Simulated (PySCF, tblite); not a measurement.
# C4H5B: changes of charge, electronic excitations, EPR parameters, part 3 of 4

tblite 0.8.0 and PySCF 2.14.0. Atoms count from 0. Earlier steps stand in the parts before.

### 19 Spectra of the species

The job: settings as JSON, then the geometry in Å.

```
{"job": {"kind": "rx", "dirs": [1, -1], "level": {"xc": "PBE0", "basis": "ma-def2-TZVP", "d3": "d3bj"}, "spectra": true}, "charge": 0, "multiplicity": 1}
B     -0.082610     1.303776     0.114907
C     -1.235515     0.260603    -0.138362
C     -0.674997    -0.951576    -0.187665
C      0.797216    -0.874456     0.011065
C      1.197587     0.388109     0.189174
H     -0.158568     2.461483     0.220338
H     -2.294480     0.421035    -0.260427
H     -1.172513    -1.895886    -0.348065
H      1.412706    -1.761070     0.003017
H      2.228940     0.657290     0.350964
```

Standard output:

```text
uv B1C=CC=C1 +0: TDDFT PBE0/def2-SVPD, vertical, gas phase, core orbitals frozen in the response
epr B1[CH][CH+]C=C1 +1: UKS B3LYP, pcH-1 on B C H, non-relativistic, mean-field spin-orbit, GIAO
epr [BH-]1C=CC=C1 -1: UKS B3LYP, pcH-1 on B C H, non-relativistic, mean-field spin-orbit, GIAO
```

It took 35 s on 1 thread of Arm Neoverse V2, shared host; peak memory 0.61 GiB.

This step only lists the spectra that were run on the species above.

### 20 Single point (C4H5B): BHandHLYP/pcseg-1

Geometry: GFN2-xTB.

The job, as its differences from that of step 19:

```diff
@@ -1,2 +1,2 @@
-{"job": {"kind": "rx", "dirs": [1, -1], "level": {"xc": "PBE0", "basis": "ma-def2-TZVP", "d3": "d3bj"}, "spectra": true}, "charge": 0, "multiplicity": 1}
+{"job": {"kind": "sp", "xc": "BHandHLYP", "basis": "pcseg-1", "grid": 2}, "charge": 0, "multiplicity": 1}
 B     -0.082610     1.303776     0.114907
```

Standard output:

```text
coarse grid: 8536 points
cycle   1  E = -180.0088753054  dE =  8.591e-01  |g| = 3.177e-01  |ddm| = 3.170e+00
cycle   2  E = -180.0206037471  dE = -1.173e-02  |g| = 2.782e-01  |ddm| = 6.104e-01
cycle   3  E = -180.0393697991  dE = -1.877e-02  |g| = 7.062e-02  |ddm| = 3.162e-01
cycle   4  E = -180.0405167410  dE = -1.147e-03  |g| = 3.194e-02  |ddm| = 9.429e-02
cycle   5  E = -180.0407963096  dE = -2.796e-04  |g| = 1.326e-03  |ddm| = 3.339e-02
cycle   6  E = -180.0407968769  dE = -5.673e-07  |g| = 4.714e-04  |ddm| = 2.474e-03
final grid: 82904 points
cycle   7  E = -180.0668697732  dE = -1.253e-05  |g| = 2.604e-03  |ddm| = 1.507e-02
cycle   8  E = -180.0668704513  dE = -6.780e-07  |g| = 2.180e-03  |ddm| = 4.803e-03
cycle   9  E = -180.0668717252  dE = -1.274e-06  |g| = 2.292e-04  |ddm| = 2.087e-03
cycle  10  E = -180.0668717330  dE = -7.886e-09  |g| = 1.762e-04  |ddm| = 3.840e-04
cycle  11  E = -180.0668717412  dE = -8.154e-09  |g| = 8.948e-06  |ddm| = 1.780e-04
converged SCF energy = -180.0668717412
```

Wall time 1.5 s (1 thread of Arm Neoverse V2, shared host); peak memory 0.61 GiB.

### 21 Single point (C4H5B+ (doublet)): BHandHLYP/pcseg-1

Geometry: GFN2-xTB, that of another charge or spin state.

The job, as its differences from that of step 20:

```diff
@@ -1,2 +1,2 @@
-{"job": {"kind": "sp", "xc": "BHandHLYP", "basis": "pcseg-1", "grid": 2}, "charge": 0, "multiplicity": 1}
+{"job": {"kind": "sp", "xc": "BHandHLYP", "basis": "pcseg-1", "grid": 2}, "charge": 1, "multiplicity": 2}
 B     -0.082610     1.303776     0.114907
```

Standard output:

```text
final grid: 82904 points
cycle   1  E = -179.7381810725  dE = -2.081e-02  |g| = 1.595e-01  |ddm| = 4.659e-01
cycle   2  E = -179.7451575428  dE = -6.976e-03  |g| = 1.152e-01  |ddm| = 2.464e-01
cycle   3  E = -179.7524144649  dE = -7.257e-03  |g| = 7.649e-03  |ddm| = 1.056e-01
cycle   4  E = -179.7524925651  dE = -7.810e-05  |g| = 5.589e-03  |ddm| = 1.365e-02
cycle   5  E = -179.7525556237  dE = -6.306e-05  |g| = 2.184e-03  |ddm| = 1.121e-02
cycle   6  E = -179.7525827685  dE = -2.714e-05  |g| = 8.153e-04  |ddm| = 1.084e-02
cycle   7  E = -179.7525858388  dE = -3.070e-06  |g| = 2.484e-04  |ddm| = 4.084e-03
cycle   8  E = -179.7525859814  dE = -1.426e-07  |g| = 8.424e-05  |ddm| = 7.484e-04
cycle   9  E = -179.7525859980  dE = -1.667e-08  |g| = 1.829e-05  |ddm| = 2.889e-04
cycle  10  E = -179.7525859986  dE = -5.909e-10  |g| = 4.925e-06  |ddm| = 5.606e-05
converged SCF energy = -179.7525859986
```

Run time: 3.2 s. Hardware: 1 thread of Arm Neoverse V2, shared host; peak memory 0.61 GiB.

### 22 Single point (C₄H₅B): BHandHLYP/pcseg-1

Geometry: GFN2-xTB, that of another charge or spin state.

The job: settings as JSON, then the geometry in Å.

```
{"job": {"kind": "sp", "xc": "BHandHLYP", "basis": "pcseg-1", "grid": 2}, "charge": 0, "multiplicity": 1}
B     -0.090128     1.266370     0.181651
C     -1.184033     0.310471    -0.384444
C     -0.659339    -0.931886    -0.112009
C      0.762915    -0.856387     0.084640
C      1.209756     0.437716    -0.052337
H     -0.242994     2.119498     0.953953
H     -2.171751     0.498481    -0.775326
H     -1.225305    -1.852638    -0.058368
H      1.385471    -1.713990     0.303381
H      2.241505     0.733156    -0.162016
```

Standard output:

```text
coarse grid: 8536 points
cycle   1  E = -179.9862912642  dE =  8.748e-01  |g| = 3.056e-01  |ddm| = 3.176e+00
cycle   2  E = -179.9965688719  dE = -1.028e-02  |g| = 2.812e-01  |ddm| = 6.021e-01
cycle   3  E = -180.0158311968  dE = -1.926e-02  |g| = 7.075e-02  |ddm| = 3.240e-01
cycle   4  E = -180.0169926798  dE = -1.161e-03  |g| = 3.374e-02  |ddm| = 9.726e-02
cycle   5  E = -180.0173053705  dE = -3.127e-04  |g| = 1.367e-03  |ddm| = 3.620e-02
cycle   6  E = -180.0173063542  dE = -9.837e-07  |g| = 5.865e-04  |ddm| = 3.742e-03
final grid: 82904 points
cycle   7  E = -180.0430061413  dE = -1.178e-05  |g| = 2.726e-03  |ddm| = 1.342e-02
cycle   8  E = -180.0430067537  dE = -6.123e-07  |g| = 2.390e-03  |ddm| = 5.152e-03
cycle   9  E = -180.0430082792  dE = -1.526e-06  |g| = 3.141e-04  |ddm| = 2.377e-03
cycle  10  E = -180.0430082998  dE = -2.065e-08  |g| = 1.782e-04  |ddm| = 4.724e-04
cycle  11  E = -180.0430083083  dE = -8.508e-09  |g| = 1.223e-05  |ddm| = 1.855e-04
converged SCF energy = -180.0430083083
```

Run time: 1.5 s. Hardware: 1 thread of Arm Neoverse V2, shared host; peak memory 0.61 GiB.

### 23 Single point (C₄H₅B+ (doublet), B1[CH][CH+]C=C1): BHandHLYP/pcseg-1

Geometry: GFN2-xTB.

The job, as its differences from that of step 22:

```diff
@@ -1,2 +1,2 @@
-{"job": {"kind": "sp", "xc": "BHandHLYP", "basis": "pcseg-1", "grid": 2}, "charge": 0, "multiplicity": 1}
+{"job": {"kind": "sp", "xc": "BHandHLYP", "basis": "pcseg-1", "grid": 2}, "charge": 1, "multiplicity": 2}
 B     -0.090128     1.266370     0.181651
```

Standard output:

```text
final grid: 82904 points
cycle   1  E = -179.7395871803  dE = -2.050e-02  |g| = 1.634e-01  |ddm| = 4.721e-01
cycle   2  E = -179.7467692042  dE = -7.182e-03  |g| = 1.202e-01  |ddm| = 2.528e-01
cycle   3  E = -179.7546676151  dE = -7.898e-03  |g| = 6.767e-03  |ddm| = 1.096e-01
cycle   4  E = -179.7548210396  dE = -1.534e-04  |g| = 3.649e-03  |ddm| = 1.993e-02
cycle   5  E = -179.7548740931  dE = -5.305e-05  |g| = 2.690e-03  |ddm| = 1.364e-02
cycle   6  E = -179.7548892286  dE = -1.514e-05  |g| = 9.574e-04  |ddm| = 7.040e-03
cycle   7  E = -179.7548928731  dE = -3.645e-06  |g| = 4.043e-04  |ddm| = 4.223e-03
cycle   8  E = -179.7548932635  dE = -3.904e-07  |g| = 1.347e-04  |ddm| = 1.208e-03
cycle   9  E = -179.7548933292  dE = -6.567e-08  |g| = 4.008e-05  |ddm| = 5.368e-04
cycle  10  E = -179.7548933353  dE = -6.167e-09  |g| = 1.397e-05  |ddm| = 1.559e-04
converged SCF energy = -179.7548933353
```

It took 3.3 s on 1 thread of Arm Neoverse V2, shared host; peak memory 0.61 GiB.

### 24 Single point (C4H5B− (doublet)): BHandHLYP/pcseg-1

Geometry: GFN2-xTB, that of another charge or spin state.

The job: settings as JSON, then the geometry in Å.

```
{"job": {"kind": "sp", "xc": "BHandHLYP", "basis": "pcseg-1", "grid": 2}, "charge": -1, "multiplicity": 2}
B     -0.082610     1.303776     0.114907
C     -1.235515     0.260603    -0.138362
C     -0.674997    -0.951576    -0.187665
C      0.797216    -0.874456     0.011065
C      1.197587     0.388109     0.189174
H     -0.158568     2.461483     0.220338
H     -2.294480     0.421035    -0.260427
H     -1.172513    -1.895886    -0.348065
H      1.412706    -1.761070     0.003017
H      2.228940     0.657290     0.350964
```

Standard output:

```text
final grid: 82904 points
cycle   1  E = -180.0798684301  dE = -1.097e-02  |g| = 1.567e-01  |ddm| = 5.733e-01
cycle   2  E = -180.0837297781  dE = -3.861e-03  |g| = 1.373e-01  |ddm| = 3.276e-01
cycle   3  E = -180.0940722819  dE = -1.034e-02  |g| = 8.278e-03  |ddm| = 1.455e-01
cycle   4  E = -180.0941207036  dE = -4.842e-05  |g| = 2.950e-03  |ddm| = 1.295e-02
cycle   5  E = -180.0941359376  dE = -1.523e-05  |g| = 2.018e-03  |ddm| = 7.550e-03
cycle   6  E = -180.0941413829  dE = -5.445e-06  |g| = 1.008e-03  |ddm| = 4.179e-03
cycle   7  E = -180.0941442737  dE = -2.891e-06  |g| = 4.100e-04  |ddm| = 3.828e-03
cycle   8  E = -180.0941450545  dE = -7.808e-07  |g| = 1.189e-04  |ddm| = 2.740e-03
cycle   9  E = -180.0941451195  dE = -6.499e-08  |g| = 3.399e-05  |ddm| = 7.539e-04
cycle  10  E = -180.0941451236  dE = -4.096e-09  |g| = 6.553e-06  |ddm| = 1.938e-04
converged SCF energy = -180.0941451236
```

It took 3.4 s on 1 thread of Arm Neoverse V2, shared host; peak memory 0.61 GiB.

### 25 Single point (C₄H₅B): BHandHLYP/pcseg-1

Geometry: GFN2-xTB, that of another charge or spin state.

The job: settings as JSON, then the geometry in Å.

```
{"job": {"kind": "sp", "xc": "BHandHLYP", "basis": "pcseg-1", "grid": 2}, "charge": 0, "multiplicity": 1}
B     -0.081823     1.296234     0.107964
C     -1.208415     0.284741    -0.142636
C     -0.643055    -0.965950    -0.190811
C      0.772344    -0.890800     0.004445
C      1.169859     0.411192     0.187495
H     -0.159863     2.487995     0.215938
H     -2.286387     0.418863    -0.273866
H     -1.168248    -1.909929    -0.353911
H      1.418113    -1.772282     0.001038
H      2.223007     0.658554     0.354233
```

Standard output:

```text
coarse grid: 8536 points
cycle   1  E = -179.9991723367  dE =  8.662e-01  |g| = 3.216e-01  |ddm| = 3.168e+00
cycle   2  E = -180.0049545526  dE = -5.782e-03  |g| = 3.215e-01  |ddm| = 6.544e-01
cycle   3  E = -180.0306582128  dE = -2.570e-02  |g| = 7.516e-02  |ddm| = 3.667e-01
cycle   4  E = -180.0320207786  dE = -1.363e-03  |g| = 3.175e-02  |ddm| = 9.660e-02
cycle   5  E = -180.0322955308  dE = -2.748e-04  |g| = 1.280e-03  |ddm| = 3.297e-02
cycle   6  E = -180.0322960742  dE = -5.434e-07  |g| = 4.897e-04  |ddm| = 2.405e-03
final grid: 82904 points
cycle   7  E = -180.0579290302  dE = -1.013e-05  |g| = 2.544e-03  |ddm| = 1.473e-02
cycle   8  E = -180.0579296163  dE = -5.861e-07  |g| = 2.178e-03  |ddm| = 4.683e-03
cycle   9  E = -180.0579308822  dE = -1.266e-06  |g| = 2.758e-04  |ddm| = 2.088e-03
cycle  10  E = -180.0579308977  dE = -1.546e-08  |g| = 1.665e-04  |ddm| = 4.014e-04
cycle  11  E = -180.0579309051  dE = -7.428e-09  |g| = 1.223e-05  |ddm| = 1.785e-04
converged SCF energy = -180.0579309051
```

Run time: 1.4 s. Hardware: 1 thread of Arm Neoverse V2, shared host; peak memory 0.6 GiB.

### 26 Single point (C₄H₅B− (doublet), [BH-]1C=CC=C1): BHandHLYP/pcseg-1

Geometry: GFN2-xTB.

The job, as its differences from that of step 25:

```diff
@@ -1,2 +1,2 @@
-{"job": {"kind": "sp", "xc": "BHandHLYP", "basis": "pcseg-1", "grid": 2}, "charge": 0, "multiplicity": 1}
+{"job": {"kind": "sp", "xc": "BHandHLYP", "basis": "pcseg-1", "grid": 2}, "charge": -1, "multiplicity": 2}
 B     -0.081823     1.296234     0.107964
```

Standard output:

```text
final grid: 82904 points
cycle   1  E = -180.0818495553  dE = -1.037e-02  |g| = 1.673e-01  |ddm| = 5.761e-01
cycle   2  E = -180.0854196189  dE = -3.570e-03  |g| = 1.509e-01  |ddm| = 3.418e-01
cycle   3  E = -180.0978903793  dE = -1.247e-02  |g| = 7.842e-03  |ddm| = 1.545e-01
cycle   4  E = -180.0979299211  dE = -3.954e-05  |g| = 2.664e-03  |ddm| = 1.269e-02
cycle   5  E = -180.0979379226  dE = -8.001e-06  |g| = 1.775e-03  |ddm| = 5.843e-03
cycle   6  E = -180.0979407368  dE = -2.814e-06  |g| = 7.205e-04  |ddm| = 2.840e-03
cycle   7  E = -180.0979419475  dE = -1.211e-06  |g| = 3.116e-04  |ddm| = 2.201e-03
cycle   8  E = -180.0979424157  dE = -4.682e-07  |g| = 1.083e-04  |ddm| = 2.006e-03
cycle   9  E = -180.0979424799  dE = -6.422e-08  |g| = 3.454e-05  |ddm| = 8.017e-04
cycle  10  E = -180.0979424846  dE = -4.751e-09  |g| = 1.119e-05  |ddm| = 2.199e-04
converged SCF energy = -180.0979424846
```

Run time: 3.5 s. Hardware: 1 thread of Arm Neoverse V2, shared host; peak memory 0.55 GiB.

### 27 Changes of charge: BHandHLYP/pcseg-1

This step combines the energies above: geometries from GFN2-xTB, zero-point and thermal terms from GFN2-xTB.

The job: settings as JSON, then the geometry in Å.

```
{"job": {"kind": "rx", "dirs": [1, -1], "level": {"xc": "BHandHLYP", "basis": "pcseg-1"}}, "charge": 0, "multiplicity": 1}
B     -0.082610     1.303776     0.114907
C     -1.235515     0.260603    -0.138362
C     -0.674997    -0.951576    -0.187665
C      0.797216    -0.874456     0.011065
C      1.197587     0.388109     0.189174
H     -0.158568     2.461483     0.220338
H     -2.294480     0.421035    -0.260427
H     -1.172513    -1.895886    -0.348065
H      1.412706    -1.761070     0.003017
H      2.228940     0.657290     0.350964
```

Output (the driver's rows laid out field by field):

```text
ionisation and electron attachment, BHandHLYP/pcseg-1 // GFN2-xTB

row 1
  change                  oxidation
  charge                  1
  multiplicity            2
  vertical_ev             8.5522
  vertical_s2             0.768
  formula                 C4H5B
  smiles                  B1[CH][CH+]C=C1
  kept                    yes
  pieces                  1
  point_group             Cs
  adiabatic_electronic_ev 8.4894
  adiabatic_ev            8.4316
  free_energy_ev          8.4033
  s2                      0.774
  bonds_moved             2 3 1.488 1.438; 3 4 1.336 1.376; 1 2 1.336 1.376; 0 4 1.576 1.559
  spin_on                 4 C 0.455; 1 C 0.455
  charge_moved            1 C 0.209; 4 C 0.208; 3 C 0.092; 2 C 0.092
  vertical_back_ev        7.84
  relaxation_parent_ev    0.6494
  relaxation_ion_ev       0.0628
  reorganisation_ev       0.7122

row 2
  change                  reduction
  charge                  -1
  multiplicity            2
  vertical_ev             0.7421
  vertical_s2             0.756
  formula                 C4H5B
  smiles                  [BH-]1C=CC=C1
  kept                    yes
  pieces                  1
  point_group             C2v
  adiabatic_electronic_ev 0.8455
  adiabatic_ev            0.9061
  free_energy_ev          0.9076
  s2                      0.755
  bonds_moved             2 3 1.488 1.431; 0 4 1.576 1.535; 0 1 1.575 1.535; 3 4 1.336 1.374
  spin_on                 0 B 0.487; 2 C 0.199; 3 C 0.199
  charge_moved            0 B -0.338; 3 C -0.107; 2 C -0.107
  vertical_back_ev        1.0888
  relaxation_parent_ev    0.2433
  relaxation_ion_ev       0.1033
  reorganisation_ev       0.3466
```

It took 18 s on 1 thread of Arm Neoverse V2, shared host; peak memory 0.55 GiB.

Energy taken up on oxidation, or given off on reduction (eV; adiabatic with zero-point energy):

| change | product | vertical | adiabatic | free energy | reorganisation | ⟨S²⟩ |
| --- | --- | --- | --- | --- | --- | --- |
| oxidation (multiplicity 2) | B1[CH][CH+]C=C1 | 8.55 | 8.43 | 8.40 | 0.71 | 0.77 |
| reduction (multiplicity 2) | [BH-]1C=CC=C1 | 0.74 | 0.91 | 0.91 | 0.35 | 0.76 |

On oxidation to multiplicity 2 charge changes most on C1 (+0.21 e), C4 (+0.21 e), C3 (+0.09 e); the spin sits on C4 (0.46), C1 (0.46); the bond C2–C3 goes from 1.488 to 1.438 Å.

On reduction to multiplicity 2 charge changes most on B0 (-0.34 e), C3 (-0.11 e), C2 (-0.11 e); the spin sits on B0 (0.49), C2 (0.20), C3 (0.20); the bond C2–C3 goes from 1.488 to 1.431 Å.

### 28 Single point (C₄H₅B): PBE0-D3(BJ)/6-31G*

Geometry: GFN2-xTB.

The job, as its differences from that of step 27:

```diff
@@ -1,2 +1,2 @@
-{"job": {"kind": "rx", "dirs": [1, -1], "level": {"xc": "BHandHLYP", "basis": "pcseg-1"}}, "charge": 0, "multiplicity": 1}
+{"job": {"kind": "sp", "xc": "PBE0", "basis": "6-31G*", "d3": "d3bj", "grid": 2}, "charge": 0, "multiplicity": 1}
 B     -0.082610     1.303776     0.114907
```

Standard output:

```text
coarse grid: 8536 points
cycle   1  E = -179.9833161734  dE =  6.834e-01  |g| = 3.994e-01  |ddm| = 3.098e+00
cycle   2  E = -179.9653101915  dE =  1.801e-02  |g| = 4.780e-01  |ddm| = 8.821e-01
cycle   3  E = -180.0236265246  dE = -5.832e-02  |g| = 1.207e-01  |ddm| = 5.710e-01
cycle   4  E = -180.0275188901  dE = -3.892e-03  |g| = 2.604e-02  |ddm| = 1.324e-01
cycle   5  E = -180.0277064085  dE = -1.875e-04  |g| = 1.855e-03  |ddm| = 2.840e-02
cycle   6  E = -180.0277073567  dE = -9.482e-07  |g| = 2.737e-04  |ddm| = 2.705e-03
final grid: 82904 points
cycle   7  E = -179.9863032915  dE = -2.020e-05  |g| = 6.233e-03  |ddm| = 2.003e-02
cycle   8  E = -179.9863020366  dE =  1.255e-06  |g| = 6.733e-03  |ddm| = 1.451e-02
cycle   9  E = -179.9863142732  dE = -1.224e-05  |g| = 1.212e-03  |ddm| = 7.527e-03
cycle  10  E = -179.9863146677  dE = -3.945e-07  |g| = 2.497e-04  |ddm| = 1.324e-03
cycle  11  E = -179.9863146839  dE = -1.619e-08  |g| = 2.020e-05  |ddm| = 2.193e-04
cycle  12  E = -179.9863146840  dE = -9.499e-11  |g| = 1.062e-05  |ddm| = 3.689e-05
converged SCF energy = -179.9863146840
```

Run time: 1.5 s. Hardware: 1 thread of Arm Neoverse V2, shared host; peak memory 0.5 GiB.

### 29 Single point (C₄H₅B+ (doublet)): PBE0-D3(BJ)/6-31G*

Geometry: GFN2-xTB, that of another charge or spin state.

The job, as its differences from that of step 28:

```diff
@@ -1,2 +1,2 @@
-{"job": {"kind": "sp", "xc": "PBE0", "basis": "6-31G*", "d3": "d3bj", "grid": 2}, "charge": 0, "multiplicity": 1}
+{"job": {"kind": "sp", "xc": "PBE0", "basis": "6-31G*", "d3": "d3bj", "grid": 2}, "charge": 1, "multiplicity": 2}
 B     -0.082610     1.303776     0.114907
```

Standard output:

```text
final grid: 82904 points
cycle   1  E = -179.6489716683  dE = -1.130e-02  |g| = 2.082e-01  |ddm| = 5.996e-01
cycle   2  E = -179.6525050540  dE = -3.533e-03  |g| = 1.935e-01  |ddm| = 3.987e-01
cycle   3  E = -179.6731567213  dE = -2.065e-02  |g| = 1.121e-02  |ddm| = 2.003e-01
cycle   4  E = -179.6732294297  dE = -7.271e-05  |g| = 6.075e-03  |ddm| = 1.615e-02
cycle   5  E = -179.6732634085  dE = -3.398e-05  |g| = 1.589e-03  |ddm| = 7.216e-03
cycle   6  E = -179.6732726463  dE = -9.238e-06  |g| = 7.851e-04  |ddm| = 5.335e-03
cycle   7  E = -179.6732744767  dE = -1.830e-06  |g| = 2.576e-04  |ddm| = 2.695e-03
cycle   8  E = -179.6732746436  dE = -1.669e-07  |g| = 5.449e-05  |ddm| = 8.663e-04
cycle   9  E = -179.6732746520  dE = -8.419e-09  |g| = 1.604e-05  |ddm| = 2.130e-04
converged SCF energy = -179.6732746520
```

Run time: 2.6 s. Hardware: 1 thread of Arm Neoverse V2, shared host; peak memory 0.51 GiB.

### 30 Single point (C4H5B): PBE0-D3(BJ)/6-31G*

Geometry: GFN2-xTB, that of another charge or spin state.

The job: settings as JSON, then the geometry in Å.

```
{"job": {"kind": "sp", "xc": "PBE0", "basis": "6-31G*", "d3": "d3bj", "grid": 2}, "charge": 0, "multiplicity": 1}
B     -0.090128     1.266370     0.181651
C     -1.184033     0.310471    -0.384444
C     -0.659339    -0.931886    -0.112009
C      0.762915    -0.856387     0.084640
C      1.209756     0.437716    -0.052337
H     -0.242994     2.119498     0.953953
H     -2.171751     0.498481    -0.775326
H     -1.225305    -1.852638    -0.058368
H      1.385471    -1.713990     0.303381
H      2.241505     0.733156    -0.162016
```

Standard output:

```text
coarse grid: 8536 points
cycle   1  E = -179.9660275490  dE =  6.939e-01  |g| = 3.843e-01  |ddm| = 3.070e+00
cycle   2  E = -179.9456492105  dE =  2.038e-02  |g| = 4.777e-01  |ddm| = 8.963e-01
cycle   3  E = -180.0042599691  dE = -5.861e-02  |g| = 1.205e-01  |ddm| = 5.668e-01
cycle   4  E = -180.0081308579  dE = -3.871e-03  |g| = 2.694e-02  |ddm| = 1.363e-01
cycle   5  E = -180.0083308592  dE = -2.000e-04  |g| = 2.128e-03  |ddm| = 3.000e-02
cycle   6  E = -180.0083322267  dE = -1.368e-06  |g| = 6.053e-04  |ddm| = 3.302e-03
final grid: 82904 points
cycle   7  E = -179.9665125535  dE = -1.966e-05  |g| = 6.672e-03  |ddm| = 1.835e-02
cycle   8  E = -179.9665094665  dE =  3.087e-06  |g| = 7.570e-03  |ddm| = 1.552e-02
cycle   9  E = -179.9665248500  dE = -1.538e-05  |g| = 1.579e-03  |ddm| = 8.579e-03
cycle  10  E = -179.9665255295  dE = -6.794e-07  |g| = 2.299e-04  |ddm| = 1.652e-03
cycle  11  E = -179.9665255430  dE = -1.355e-08  |g| = 3.074e-05  |ddm| = 2.101e-04
cycle  12  E = -179.9665255431  dE = -8.697e-11  |g| = 2.967e-05  |ddm| = 6.386e-05
converged SCF energy = -179.9665255431
```

Run time: 1.4 s. Hardware: 1 thread of Arm Neoverse V2, shared host; peak memory 0.51 GiB.

### 31 Single point (C4H5B+ (doublet), B1[CH][CH+]C=C1): PBE0-D3(BJ)/6-31G*

Geometry: GFN2-xTB.

The job, as its differences from that of step 30:

```diff
@@ -1,2 +1,2 @@
-{"job": {"kind": "sp", "xc": "PBE0", "basis": "6-31G*", "d3": "d3bj", "grid": 2}, "charge": 0, "multiplicity": 1}
+{"job": {"kind": "sp", "xc": "PBE0", "basis": "6-31G*", "d3": "d3bj", "grid": 2}, "charge": 1, "multiplicity": 2}
 B     -0.090128     1.266370     0.181651
```

Standard output:

```text
final grid: 82904 points
cycle   1  E = -179.6540987629  dE = -9.846e-03  |g| = 2.163e-01  |ddm| = 5.953e-01
cycle   2  E = -179.6564227638  dE = -2.324e-03  |g| = 2.084e-01  |ddm| = 4.126e-01
cycle   3  E = -179.6802863709  dE = -2.386e-02  |g| = 1.149e-02  |ddm| = 2.101e-01
cycle   4  E = -179.6803549256  dE = -6.855e-05  |g| = 6.964e-03  |ddm| = 1.516e-02
cycle   5  E = -179.6804015072  dE = -4.658e-05  |g| = 2.323e-03  |ddm| = 1.028e-02
cycle   6  E = -179.6804137517  dE = -1.224e-05  |g| = 9.537e-04  |ddm| = 6.102e-03
cycle   7  E = -179.6804162706  dE = -2.519e-06  |g| = 3.330e-04  |ddm| = 3.145e-03
cycle   8  E = -179.6804165570  dE = -2.864e-07  |g| = 8.829e-05  |ddm| = 1.089e-03
cycle   9  E = -179.6804165808  dE = -2.381e-08  |g| = 3.209e-05  |ddm| = 3.318e-04
cycle  10  E = -179.6804165821  dE = -1.297e-09  |g| = 1.010e-05  |ddm| = 6.097e-05
converged SCF energy = -179.6804165821
```

It took 2.9 s on 1 thread of Arm Neoverse V2, shared host; peak memory 0.51 GiB.

[end of part 3 of 4]
